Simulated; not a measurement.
# KC4: from a guess to a relaxed structure, part 2 of 2

Aim: relax a trial structure of KC4 and see where it ends.

DFT PBE, scalar-relativistic, plane waves, PAW. Earlier steps stand in the parts before.

## (4) Full relaxation

The end of the coarse run is made exact in the group found at a tolerance of 0.06 Å and reduced to its primitive cell.

input.yaml

```yaml
crystal:
  lattice:
    - [0.0, 3.3701204354, 3.3701204354]
    - [3.3701204354, 0.0, 3.3701204354]
    - [3.3701204354, 3.3701204354, 0.0]
  atoms:
    - { symbol: K, position: [0.5, 0.5, 0.5] }
    - { symbol: C, position: [0.0800552319, 0.7598343042, 0.0800552319] }
    - { symbol: C, position: [0.0800552319, 0.0800552319, 0.0800552319] }
    - { symbol: C, position: [0.7598343042, 0.0800552319, 0.0800552319] }
    - { symbol: C, position: [0.0800552319, 0.0800552319, 0.7598343042] }
basis:
  ecutwfc: 420
kpoints:
  mp_grid: { grid: [10, 10, 10] }
hamiltonian:
  xc: pbe
scf:
  occupations: { method: gaussian, width: 0.1 }
output:
  forces: true
  stress: true
  eigenvalues: true
relax:
  adjacent_minimum: "off"
  f_tol: 0.01
  max_steps: 80
  cell: { stress_tol: 0.05 }
```

Command:

```sh
> dft run input.yaml --threads 1 --pin off --max-ram 2048MiB --backend cpu --events-out ev --progress --plain --runs-dir out
```

Standard output:

```text
Warning: RAYON_NUM_THREADS=1 ignored (pool sized by the plan → 1); use --threads N
Engine: dft, aarch64-unknown-linux-gnu
Pseudopotentials: kind: paw
Pseudopotential: K, paw, valence charge 9, recommended cutoff 420 eV (normal), K.paw
Pseudopotential: C, paw, valence charge 4, recommended cutoff 420 eV (normal), C.paw
Functional definition: PBE
  parameter kappa = 0.804
  parameter beta = 0.06672455060314922
  exchange = pbe_x(kappa = kappa, mu = beta*pi^2/3)
  correlation = pbe_c(beta = beta)
Crystal: 5 atoms, lattice volume = 76.554 Å³
Basis set: ecut = 420 eV, 1459 PW (Γ), exchange–correlation on 64×64×64 points (8 copies of the dense FFT grid, shifted against one another)
Bands: 18, of which v1, the nominal top of the filled ones, is band 13 counted from 1 (12 counted from 0)
Symmetry: 24 space group operations
Space group: F-43m (ITA 216), of the structure as read, at distance tolerance 4.2e-5 Å
k-points: 47 of 1000 (time reversal used)
Non-local potential: K, projectors of the file, l = 0: 3, l = 1: 2, l = 2: 2
Non-local potential: C, projectors of the file, l = 0: 2, l = 1: 2, l = 2: 1
PAW form: soft (Blöchl's): semilocal exchange-correlation on the pseudo side does not see the compensation charge
PAW one-centre angular grid: K, 110 points (default); XC on 64 Gauss nodes
PAW one-centre angular grid: C, 110 points (default); XC on 64 Gauss nodes
Initial density: superposition of atomic densities (neutral atoms: chi_scale 0, normalization atom), corrected by the library's trained network
Initial wavefunctions: pseudopotential atomic-orbital guess
Functional: x = pbe(κ = 0.804, μ = 0.2195149727645171), c = pbe(β = 0.06672455060314922)
SCF iter   1: F=—  HF=-2529.524405 eV  |F-HF|=—  |Δ(HF+E_count)|=         —  Δρ=2.24e-2  dr2=1.98e-1  ethr=1.77e-3  ⟨swp⟩=6.9  Hψ=5146  notcnv=0
preconditioner: auto → LDOS  [metal: Δε(μ)=0.016 eV  Ē_g=12.612 eV  σ=0.100 eV  W_gap=0.09  n_scr=14 (ndim 8)  ℏωp=20.4 eV  f_vac=0.064  D(μ)=4.04/eV (n_scr^D=26)  β→1.0]
SCF iter   2: F=—  HF=-2529.506087 eV  |F-HF|=—  |Δ(HF+E_count)|=   1.83e-2  Δρ=7.98e-3  dr2=5.42e-2  ethr=7.91e-4  ⟨swp⟩=2.6  Hψ=1746  notcnv=0
SCF iter   3: F=—  HF=-2529.499115 eV  |F-HF|=—  |Δ(HF+E_count)|=   6.97e-3  Δρ=3.65e-3  dr2=6.64e-3  ethr=2.17e-4  ⟨swp⟩=2.1  Hψ=1426  notcnv=0
SCF iter   4: F=—  HF=-2529.499281 eV  |F-HF|=—  |Δ(HF+E_count)|=   1.66e-4  Δρ=9.30e-4  dr2=6.28e-4  ethr=2.66e-5  ⟨swp⟩=2.7  Hψ=1322  notcnv=0
SCF iter   5: F=—  HF=-2529.499244 eV  |F-HF|=—  |Δ(HF+E_count)|=   3.63e-5  Δρ=1.27e-4  dr2=1.70e-5  ethr=2.51e-6  ⟨swp⟩=2.1  Hψ=1097  notcnv=0
SCF iter   6: F=—  HF=-2529.499238 eV  |F-HF|=—  |Δ(HF+E_count)|=   6.18e-6  Δρ=3.78e-5  dr2=7.74e-7  ethr=6.82e-8  ⟨swp⟩=2.1  Hψ=1367  notcnv=0
SCF iter   7: F=-2529.499238 eV  HF=-2529.499238 eV  |F-HF|=1.83e-8  |Δ(HF+E_count)|=   1.76e-7  Δρ=6.61e-6  dr2=1.81e-8  ethr=4.00e-10  ⟨swp⟩=6.0  Hψ=4124  notcnv=0
SCF 1 converged in 7 iterations: F = -2529.499238 eV  dr2 = 1.81e-8
relax step   1: F+E_penalty+E_count = -2529.49923808 eV  Δ(F+E_penalty+E_count) = +0.000e0 eV  max|allowed force component| = 2.914e-2 eV/Å  Δτ_max = 0.0000 Å  P = -0.121 GPa  Ω = 76.554 Å³  (7 SCF iters, dr2 threshold 1.00e-7 eV, accepted)
Crystal: 5 atoms, lattice volume = 76.593 Å³
Initial density: handed on by an earlier stage of this run
Initial wavefunctions: those handed on with the density
iter 1 solved again at ethr=6.56e-8 eV; its pass at ethr=3.10e-3 eV (dr2=1.64e-5 eV) is discarded
SCF iter   1: F=—  HF=-2529.499236 eV  |F-HF|=—  |Δ(HF+E_count)|=         —  Δρ=1.46e-4  dr2=1.85e-5  ethr=6.56e-8  ⟨swp⟩=1.7  Hψ=4642  notcnv=0
preconditioner: auto → LDOS  [metal: Δε(μ)=0.034 eV  Ē_g=12.580 eV  σ=0.100 eV  W_gap=0.19  n_scr=14 (ndim 8)  ℏωp=20.3 eV  f_vac=0.078  D(μ)=4.44/eV (n_scr^D=58)  β→1.0]
SCF iter   2: F=—  HF=-2529.499224 eV  |F-HF|=—  |Δ(HF+E_count)|=   1.21e-5  Δρ=1.22e-4  dr2=8.37e-6  ethr=6.56e-8  ⟨swp⟩=2.0  Hψ=1212  notcnv=0
SCF iter   3: F=—  HF=-2529.499222 eV  |F-HF|=—  |Δ(HF+E_count)|=   1.27e-6  Δρ=1.13e-5  dr2=8.20e-8  ethr=3.35e-8  ⟨swp⟩=2.0  Hψ=1166  notcnv=0
SCF iter   4: F=-2529.499223 eV  HF=-2529.499223 eV  |F-HF|=5.67e-10  |Δ(HF+E_count)|=   2.43e-8  Δρ=2.17e-6  dr2=3.32e-9  ethr=2.12e-10  ⟨swp⟩=5.1  Hψ=3499  notcnv=0
SCF 2 converged in 4 iterations: F = -2529.499223 eV  dr2 = 3.32e-9
relax step   2: F+E_penalty+E_count = -2529.49922250 eV  Δ(F+E_penalty+E_count) = +1.558e-5 eV  max|allowed force component| = 1.831e-2 eV/Å  Δτ_max = 0.0005 Å  P = -0.088 GPa  Ω = 76.593 Å³  energy of the carried Pulay correction = -6.446e-5 eV  (4 SCF iters, dr2 threshold 5.31e-8 eV, accepted)
Crystal: 5 atoms, lattice volume = 76.548 Å³
iter 1 solved again at ethr=2.66e-7 eV; its pass at ethr=3.10e-3 eV (dr2=6.65e-5 eV) is discarded
SCF iter   1: F=—  HF=-2529.499358 eV  |F-HF|=—  |Δ(HF+E_count)|=         —  Δρ=2.73e-4  dr2=7.08e-5  ethr=2.66e-7  ⟨swp⟩=1.0  Hψ=4457  notcnv=0
preconditioner: auto → LDOS  [metal: Δε(μ)=0.033 eV  Ē_g=12.588 eV  σ=0.100 eV  W_gap=0.18  n_scr=14 (ndim 8)  ℏωp=20.4 eV  f_vac=0.078  D(μ)=4.43/eV (n_scr^D=58)  β→1.0]
SCF iter   2: F=—  HF=-2529.499336 eV  |F-HF|=—  |Δ(HF+E_count)|=   2.27e-5  Δρ=2.37e-4  dr2=3.09e-5  ethr=2.66e-7  ⟨swp⟩=2.0  Hψ=1210  notcnv=0
SCF iter   3: F=—  HF=-2529.499331 eV  |F-HF|=—  |Δ(HF+E_count)|=   4.99e-6  Δρ=2.50e-5  dr2=5.61e-7  ethr=1.24e-7  ⟨swp⟩=2.0  Hψ=1168  notcnv=0
SCF iter   4: F=—  HF=-2529.499329 eV  |F-HF|=—  |Δ(HF+E_count)|=   1.38e-6  Δρ=4.24e-6  dr2=1.90e-8  ethr=8.38e-11  ⟨swp⟩=3.1  Hψ=3464  notcnv=0
SCF iter   5: F=-2529.499329 eV  HF=-2529.499329 eV  |F-HF|=7.28e-12  |Δ(HF+E_count)|=  1.03e-10  Δρ=1.23e-6  dr2=6.69e-10  ethr=7.61e-11  ⟨swp⟩=2.3  Hψ=2886  notcnv=0
SCF 3 converged in 5 iterations: F = -2529.499329 eV  dr2 = 6.69e-10
relax step   3: F+E_penalty+E_count = -2529.49932934 eV  Δ(F+E_penalty+E_count) = -1.068e-4 eV  max|allowed force component| = 9.107e-4 eV/Å  Δτ_max = 0.0004 Å  P = +0.011 GPa  Ω = 76.548 Å³  energy of the carried Pulay correction = +1.014e-5 eV  (5 SCF iters, dr2 threshold 2.10e-8 eV, accepted)
Initial wavefunctions: pseudopotential atomic-orbital guess (no wavefunctions were taken with the density)
iter 1 solved again at ethr=6.42e-8 eV; its pass at ethr=3.10e-3 eV (dr2=1.60e-5 eV) is discarded
SCF iter   1: F=—  HF=-2529.499338 eV  |F-HF|=—  |Δ(HF+E_count)|=         —  Δρ=1.54e-6  dr2=1.12e-9  ethr=6.42e-8  ⟨swp⟩=3.1  Hψ=7326  notcnv=0
eigensolver tolerance schedule: the retry pair's looser diagonalisation over-reported the residual by 14380.59 of it (diagonalisation noise at 0.42 of the residual, at the tolerance the schedule requests for it); recorded, not acted on — ethr = c·dr2/N_el stays at c = 1.0e-1
preconditioner: auto → LDOS  [metal: Δε(μ)=0.034 eV  Ē_g=12.587 eV  σ=0.100 eV  W_gap=0.19  n_scr=14 (ndim 8)  ℏωp=20.4 eV  f_vac=0.078  D(μ)=4.44/eV (n_scr^D=58)  β→1.0]
SCF iter   2: F=—  HF=-2529.499329 eV  |F-HF|=—  |Δ(HF+E_count)|=   9.13e-6  Δρ=1.34e-6  dr2=8.30e-10  ethr=4.46e-12  ⟨swp⟩=3.2  Hψ=2065  notcnv=0
SCF iter   3: F=—  HF=-2529.499329 eV  |F-HF|=—  |Δ(HF+E_count)|=  1.44e-10  Δρ=4.53e-7  dr2=7.69e-11  ethr=3.32e-12  ⟨swp⟩=2.0  Hψ=1081  notcnv=0
SCF iter   4: F=-2529.499329 eV  HF=-2529.499329 eV  |F-HF|=1.82e-12  |Δ(HF+E_count)|=  3.59e-11  Δρ=1.39e-7  dr2=6.41e-12  ethr=1.00e-12  ⟨swp⟩=5.9  Hψ=3504  notcnv=0
SCF 4 converged in 4 iterations: F = -2529.499329 eV  dr2 = 6.41e-12
relax step   4: F+E_penalty+E_count = -2529.49932934 eV  Δ(F+E_penalty+E_count) = -1.569e-10 eV  max|allowed force component| = 9.130e-4 eV/Å  Δτ_max = 0.0000 Å  P = +0.011 GPa  Ω = 76.548 Å³  stress off target by 1.06e-2 GPa  SCF on the basis re-selected at this cell (its energy is not comparable with the rows above)  (4 SCF iters)
basis re-selected at this cell: Δ(F+E_penalty+E_count) = -1.569e-10 eV, ΔP = -0.000 GPa vs the last step (what re-selecting the basis moved, of the pressure what is left beyond the Pulay correction that the steps carried, after the strain that the cell walked since its last selection, with what the two solves' SCF thresholds leave and, on support functions, any second-order correction that the steps lacked; it is no measure of the basis error at this ecutwfc). This SCF's stress stands 1.06e-2 GPa from its target on what of the cell is left free (relax.cell.stress_tol is 5.00e-2 GPa) and its largest allowed force component is 9.13e-4 eV/Å (relax.f_tol is 1.00e-2 eV/Å): within both
SCF converged after 4 iterations
Free energy (F): -2529.499329 eV
Harris-Foulkes:  -2529.499329 eV  (|F-HF|=1.82e-12)
Internal energy: -2529.477146 eV  (E = F + TS)
E sigma→0 (E₀):  -2529.488238 eV
Entropy (-TS):   -0.022183 eV (-4.437 meV/atom)
Fermi energy:    2.792548 eV
--- Per-component energies (eV) ---
  E_band       = -148.619574
  E_kinetic    = 601.003900
  E_local      = -1189.787938  (includes V_loc(G=0)·N_el)
  E_nonlocal   = 121.084790
  E_hartree    = 383.353723
  E_xc         = -321.571149
  E_vxc        = -395.121752  (∫ρ·V_xc dr)
  E_paw        = -1176.378298  (= ΣΔE_a)
  E_vpaw       = -52.506043  (= ΣTr[D̂ρ^β])
  E_aug_tail   = 0.000021  (compensation charges beyond the density's cutoff)
  E_ewald      = -947.182195
  E_smearing   = -0.022183  (= −TS)
  E_closure    = 0.000000  (closes the sum)
  Σ components = -2529.499329   (vs F -2529.499329, Δ=0.00e0)
--- Forces (eV/Å), atoms counted from 1 ---
  atom   1  K      0.00000000    -0.00000000    -0.00000000
  atom   2  C     -0.00091303     0.00091303    -0.00091303
  atom   3  C      0.00091303     0.00091303     0.00091303
  atom   4  C      0.00091303    -0.00091303    -0.00091303
  atom   5  C     -0.00091303    -0.00091303     0.00091303
  max |Σ_I F_I| component: 2.15e-15 eV/Å
--- Stress (GPa, compression-positive) ---
        0.010584      -0.000000      -0.000000
       -0.000000       0.010584      -0.000000
       -0.000000       0.000000       0.010584
  P = ⅓ Tr σ = 0.0106 GPa (0.106 kbar)
--- Band table (eV; the first three rows and the last of 47) ---
  k-point 0: bands = ["-24.7708", "-16.6446", "-8.3777", "-8.3777", "-8.3777", "-4.6833", "-4.6833", "-4.6833", "-1.6961", "2.1077", "2.1077", "2.1077", "2.1348", "2.1348", "10.8503", "12.1540", "12.1540", "12.1540"]
  k-point 1: bands = ["-24.7701", "-16.6440", "-8.3807", "-8.3754", "-8.3754", "-4.7715", "-4.7081", "-4.7081", "-1.5511", "2.0990", "2.0990", "2.1007", "2.2371", "2.2371", "10.6708", "11.5373", "11.5373", "12.2298"]
  k-point 2: bands = ["-24.7683", "-16.6424", "-8.3888", "-8.3691", "-8.3691", "-4.9742", "-4.7720", "-4.7720", "-1.1946", "2.0873", "2.1432", "2.1432", "2.4441", "2.4441", "10.2111", "10.8241", "10.8241", "12.2465"]
  k-point 46: bands = ["-24.7615", "-16.6226", "-8.5645", "-8.5135", "-8.3744", "-5.0285", "-4.9348", "-4.8431", "0.1210", "1.2074", "2.0950", "2.6608", "2.9069", "3.1855", "9.1439", "10.1762", "10.3380", "10.6158"]
--- Relaxed structure (3 steps of the walk, 3 accepted, 1 SCFs on fresh bases) ---
  F+E_penalty+E_count = -2529.49932934 eV   max|allowed force component| = 9.130e-4 eV/Å   (the final SCF, on the basis selected at the relaxed cell)
  cell:  # Å, volume = 76.5476 Å³
    - [5.4520480751982814e-33, 3.3700300685736773, 3.3700300685736773]
    - [3.3700300685736773, 1.5286116098686744e-34, 3.3700300685736773]
    - [3.3700300685736773, 3.3700300685736773, 1.2228892878949419e-33]
  atoms:
    - { symbol: K, position: [0.5000000000000001, 0.5000000000000001, 0.5000000000000001] }
    - { symbol: C, position: [0.07998600293768371, 0.7600419911869489, 0.07998600293768365] }
    - { symbol: C, position: [0.07998600293768371, 0.07998600293768371, 0.07998600293768371] }
    - { symbol: C, position: [0.7600419911869489, 0.07998600293768371, 0.07998600293768365] }
    - { symbol: C, position: [0.07998600293768371, 0.07998600293768371, 0.7600419911869489] }
```

Wall time 31 s (1 thread of Arm Neoverse V1, shared host); peak memory 0.37 GiB.

Step by step:

```csv
step,energy from step 1 (eV/cell),largest force component (eV/Å),pressure (GPa),volume (Å³)
1,0.0000,0.0291,-0.12,76.55
2,0.0000,0.0183,-0.09,76.59
3,-0.0001,0.0009,0.01,76.55
4,-0.0001,0.0009,0.01,76.55
```

Step 1 is the start. Step 4 repeats the geometry before it on a plane-wave basis chosen anew for that cell, so its energy need not be comparable with the rows above.

Lengths and angles in the start's conventional setting:

|  | before | after | change |
| --- | --- | --- | --- |
| a (Å) | 6.740 | 6.740 | 0.0 % |
| b (Å) | 6.740 | 6.740 | 0.0 % |
| c (Å) | 6.740 | 6.740 | 0.0 % |
| volume (Å³/atom) | 15.31 | 15.31 | 0.0 % |
| shortest distance (Å) | 1.526 | 1.525 | -0.1 % |
| space group (0.01 Å) | F-43m | F-43m | same |

The run keeps the 24 symmetry operations of the start, so it could not have lowered the symmetry.

## (5) Outcome

The summary covers parts 1 to 2. Changes of volume or cell count from the first structure of part 1.

| quantity | value |
| --- | --- |
| symmetry at the end (tolerance 0.05 Å) | space group F-43m (No. 216) |
| conventional cell | a = 6.740 Å, b = 6.740 Å, c = 6.740 Å, α = 90.00°, β = 90.00°, γ = 90.00° |
| volume | 15.31 Å³/atom |
| energy over the elements | +2.41 eV/atom |
| gap on the mesh | none (metal) |

**Reading.** The space group F-43m (No. 216) is kept, and the volume per atom shrinks by 7.4 % from the first guess. With a positive formation energy it can't be a ground state. No finished test with a distortion of lower symmetry is shown, so the end may be a saddle point.
